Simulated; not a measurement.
# NaVS2: the cost of one run

Method: DFT r²SCAN+U (U_eff = 2 eV on V d), plane waves, PAW.

3 further runs of the same task are left out: 3 that didn't finish.

## 1. Starting point

The structure is trigonal, space group R3m (No. 160). Conventional cell: a = 3.346 Å, b = 3.346 Å, c = 21.020 Å, α = 90.00°, β = 90.00°, γ = 120.00°. Around Na (site symmetry 3m) lie 6 S at 2.80 to 3.07 Å. V (site symmetry 3m) is surrounded by 6 S at 2.27 to 2.39 Å. Around S (site symmetry 3m) lie 3 V at 2.27 Å and 3 Na at 3.07 Å. S (site symmetry 3m) is surrounded by 3 V at 2.39 Å and 3 Na at 2.80 Å.

As a file:

```
Na V S
1.0
     1.67300    0.96591    7.00667
    -1.67300    0.96591    7.00667
     0.00000   -1.93181    7.00667
Na V S
1 1 2
Direct
  0.83000 0.83000 0.83000
  0.00000 0.00000 0.00000
  0.61000 0.61000 0.61000
  0.40000 0.40000 0.40000
```

Magnetic order typed: ferromagnetic.

An earlier series on this cell reached its lowest free state from «random orbitals: single harmonics, first filling», perhaps among other starts.

## 2. From atoms, default search

input.yaml reads:

```yaml
crystal:
  lattice:
    - [1.67299999, 0.965907, 7.00667088]
    - [-1.67299999, 0.965907, 7.00667088]
    - [0.0, -1.93181399, 7.00667088]
  atoms:
    - { symbol: Na, position: [0.83, 0.83, 0.83] }
    - { symbol: V, position: [0.0, 0.0, 0.0], spin: 2.0 }
    - { symbol: S, position: [0.61, 0.61, 0.61] }
    - { symbol: S, position: [0.4, 0.4, 0.4] }
basis:
  ecutwfc: 500
  ecutrho_ratio: 4
kpoints:
  mp_grid: { grid: [7, 7, 7] }
hamiltonian:
  xc: r2scan
  hubbard: { sites: [{ site: 1, l: d, u_eff: 2.0 }] }
scf:
  occupations: { method: gaussian, width: 0.05 }
output:
  forces: true
  stress: true
  eigenvalues: true
  populations: true
  hubbard: { sites: [{ site: 1, l: d }] }
  write_density: true
  write_potential: true
  elf: true
  volumetric_format: npy
magnetization:
  spin_polarized: true
```

The run is started by

```sh
$ dft run input.yaml --threads 4 --pin off --max-ram 6144MiB --backend cpu --events-out ev --progress --plain --runs-dir out
```

Q: Estimate wall time and peak memory on 4 threads of Arm Neoverse V2, shared host.

About 62 s, with a peak of 1.2 GiB.
